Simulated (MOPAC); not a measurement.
**C2H5AlBrCl (SMILES C[CH2][Al]([Cl])[Br]) at PM3**

What is the vertical ionisation energy of C2H5AlBrCl at PM3? 

The results are computed with MOPAC 23.2.5.

6 further runs of the same task are left out: 6 set aside as unsound or not needed.

## (1) The structure to begin with

C2H5AlBrCl: 10 atoms, total charge 0, spin state singlet. As SMILES, `C[CH2][Al]([Cl])[Br]`. The shape was relaxed beforehand at PM3. This is one conformer, not always the lowest.

Bond lengths: C1–C2 1.498 Å, C2–Al3 1.848 Å, Al3–Cl4 1.936 Å, Al3–Br5 2.331 Å, C1–H6 1.101 Å, C1–H7 1.098 Å, C1–H8 1.101 Å, C2–H9 1.103 Å, C2–H10 1.103 Å. Some angles: C1–C2–Al3 98.5°, C2–Al3–Cl4 129.7°, C2–Al3–Br5 117.5°, Cl4–Al3–Br5 112.8°, C1–C2–H9 112.7°, C1–C2–H10 112.7°, Al3–C2–H9 113.7°, Al3–C2–H10 113.7°, C2–C1–H6 110.2°, C2–C1–H7 113.7°.

## (2) The harmonic vibrations at PM3

Input file run.mop:

```
PM3 FORCE THERMO SINGLET THREADS=1 AUX(PRECISION=6)
frequencies of C2H5AlBrCl
C[CH2][Al]([Cl])[Br]
C     -0.452766 +1     0.301490 +1     0.900939 +1
C      0.426782 +1    -0.668363 +1     0.172462 +1
Al     0.344296 +1     0.096425 +1    -1.508275 +1
Cl     1.170544 +1    -0.468209 +1    -3.165150 +1
Br    -0.928365 +1     2.034559 +1    -1.746064 +1
H     -1.451551 +1     0.332535 +1     0.437708 +1
H     -0.580586 +1     0.068199 +1     1.966524 +1
H     -0.042341 +1     1.320525 +1     0.822889 +1
H      0.041760 +1    -1.700898 +1     0.208664 +1
H      1.446418 +1    -0.713098 +1     0.589626 +1
```

Command:

```sh
mopac run.mop
```

run.out:

```text
MOPAC v23.2.5
PM3 CALCULATION RESULTS
[...]
           Empirical Formula: C2 H5 Al Cl Br  =    10 atoms
      MOLECULAR POINT GROUP   :   Cs
[...]
 DIPOLE           X         Y         Z       TOTAL
 POINT-CHG.     3.174    -2.968    -0.034     4.346
 HYBRID        -0.718    -0.410     0.003     0.827
 SUM            2.456    -3.378    -0.031     4.177
          GRADIENT NORM =   0.01611
[...]
          ZERO POINT ENERGY      42.941 KCAL/MOL
[...]
 FREQUENCY            33.85         C  1 -- C  2         +25.7% (999.0%)      0.0%
[...]
 FREQUENCY           105.09         C  1 -- Al 3         +14.1% (217.6%)     10.3%
[...]
 FREQUENCY          3047.70         C  2 -- H 10         +31.2% ( 57.6%)     97.9%
[...]
 FREQUENCY          3074.80         C  1 -- H  7         +52.8% ( 75.2%)     98.4%
[...]
 FREQUENCY          3125.39         C  2 -- H 10         +49.2% ( 69.0%)     97.0%
[...]
 FREQUENCY          3153.49         C  1 -- H  7         +46.5% ( 66.0%)     98.4%
[...]
   TEMP. (K)   PARTITION FUNCTION   H.O.F.    ENTHALPY  HEAT CAPACITY ENTROPY
                                   KCAL/MOL   CAL/MOLE    CAL/K/MOL  CAL/K/MOL
 298.00  VIB.     0.1719D+03                  2914.5557    17.1649    20.0082
         ROT.     0.5367D+06                   888.2803     2.9808    29.1984
         INT.     0.9225D+08                  3802.8360    20.1457    49.2065
         TRA.     0.2169D+28                  1480.4672     4.9680    41.3219
         TOT.                      -77.952    5283.3032    25.1137    90.5284
 200.00  VIB.     0.3161D+02                  1441.9183    12.8633    14.0727
         ROT.     0.2951D+06                   596.1613     2.9808    28.0097
[...]
           FORCE CONSTANT IN CARTESIAN COORDINATES (Millidynes/A)
    ATOM   CHEMICAL       X               Y               Z
   NUMBER   SYMBOL  FORCE CONSTANT  FORCE CONSTANT  FORCE CONSTANT
      1       C        9.024984        8.640251        8.015145
      2       C        7.657324        5.337204        7.161085
      3      Al        2.989896        3.900442        0.587267
      4      Cl        1.258181        0.526398        0.038514
      5      Br        0.764700        0.531585        0.026223
      6       H        1.329861        1.794306        3.699499
      7       H        1.401433        4.676426        0.646453
      8       H        1.283886        1.767820        3.771959
      9       H        1.277449        1.687591        3.650626
     10       H        1.327054        1.714150        3.574462
[...]
 * JOB ENDED NORMALLY *
[...]
```

Wall time 0.12 s (1 thread of Arm Neoverse V1, shared host).

## (3) The doublet cation: the energy at PM3

Input file mol.mop:

```
PM3 DOUBLET 1SCF DISP CHARGE=1 AUX(PRECISION=6) THREADS=1


C     -0.452766 +1     0.301490 +1     0.900939 +1
C      0.426782 +1    -0.668363 +1     0.172462 +1
Al     0.344296 +1     0.096425 +1    -1.508275 +1
Cl     1.170544 +1    -0.468209 +1    -3.165150 +1
Br    -0.928365 +1     2.034559 +1    -1.746064 +1
H     -1.451551 +1     0.332535 +1     0.437708 +1
H     -0.580586 +1     0.068199 +1     1.966524 +1
H     -0.042341 +1     1.320525 +1     0.822889 +1
H      0.041760 +1    -1.700898 +1     0.208664 +1
H      1.446418 +1    -0.713098 +1     0.589626 +1
```

Command:

```sh
mopac mol.mop
```

mol.out:

```text
MOPAC v23.2.5
PM3 CALCULATION RESULTS
[...]
           Empirical Formula: C2 H5 Al Cl Br  =    10 atoms
      MOLECULAR POINT GROUP   :   Cs
[...]
     SCF FIELD WAS ACHIEVED
[...]
                              SUM =        157.23565 KCAL/MOL = FINAL HEAT OF FORMATION
          TOTAL ENERGY            =      -1027.58912 EV
          ELECTRONIC ENERGY       =      -2812.84781 EV
          CORE-CORE REPULSION     =       1785.25868 EV
          COSMO AREA              =        145.82 SQUARE ANGSTROMS
          COSMO VOLUME            =        142.42 CUBIC ANGSTROMS
          IONIZATION POTENTIAL    =         15.900677 EV
          ALPHA SOMO LUMO (EV)    =        -15.915 -8.006
          BETA  SOMO LUMO (EV)    =        -15.901 -9.770
          NO. OF ALPHA ELECTRONS  =         15
          NO. OF BETA  ELECTRONS  =         14
          MOLECULAR WEIGHT        =        171.4000         POINT GROUP:  Cs
[...]
                             CARTESIAN COORDINATES
   1    C       -0.452766000     0.301490000     0.900939000
   2    C        0.426782000    -0.668363000     0.172462000
   3   Al        0.344296000     0.096425000    -1.508275000
   4   Cl        1.170544000    -0.468209000    -3.165150000
   5   Br       -0.928365000     2.034559000    -1.746064000
   6    H       -1.451551000     0.332535000     0.437708000
   7    H       -0.580586000     0.068199000     1.966524000
   8    H       -0.042341000     1.320525000     0.822889000
   9    H        0.041760000    -1.700898000     0.208664000
  10    H        1.446418000    -0.713098000     0.589626000
           Empirical Formula: C2 H5 Al Cl Br  =    10 atoms
[...]
              NET ATOMIC CHARGES AND DIPOLE CONTRIBUTIONS
  ATOM NO.   TYPE          CHARGE      No. of ELECS.   s-Pop       p-Pop
    1          C          -0.147827        4.1478     1.14776     3.00007
    2          C          -0.161816        4.1618     1.23488     2.92694
    3         Al           0.941937        2.0581     0.52687     1.53120
    4         Cl           0.103032        6.8970     1.95691     4.94006
    5         Br          -0.405874        7.4059     1.82000     5.58587
    6          H           0.109861        0.8901     0.89014
    7          H           0.177950        0.8221     0.82205
    8          H           0.110129        0.8899     0.88987
    9          H           0.136180        0.8638     0.86382
   10          H           0.136429        0.8636     0.86357
 DIPOLE           X         Y         Z       TOTAL
 POINT-CHG.     4.308    -8.124     4.830    10.387
 HYBRID        -0.331    -0.050     1.379     1.419
 SUM            3.977    -8.174     6.209    11.008
[...]
                    (S**2)  =    0.762275
[...]
 * JOB ENDED NORMALLY *
[...]
```

Run time: 0.04 s. Hardware: 1 thread of Arm Neoverse V1, shared host.

## (4) What came out

Level: PM3.

| quantity | value |
| --- | --- |
| run 2, PM3: heat of formation | -78.0 kcal/mol |
| run 2, PM3: lowest harmonic wavenumber | 34 cm⁻¹ |
| run 2, PM3: highest harmonic wavenumber | 3153 cm⁻¹ |
| run 2, PM3: zero-point energy | 179.7 kJ/mol |
| doublet cation: total energy | -37.76320 Eh |
| doublet cation: HOMO energy (over α and β) | -15.90 eV |
| doublet cation: LUMO energy (over α and β) | -9.77 eV |
| doublet cation: heat of formation | 157.2 kcal/mol |
| doublet cation: ⟨S²⟩ | 0.762 |
| vertical ionisation energy (to the doublet cation) | 10.199 eV |

**Reading.** Removing an electron at fixed nuclei costs 10.20 eV (984 kJ/mol). All 24 modes (run 2, PM3) are real, so the shape is a minimum at this level.
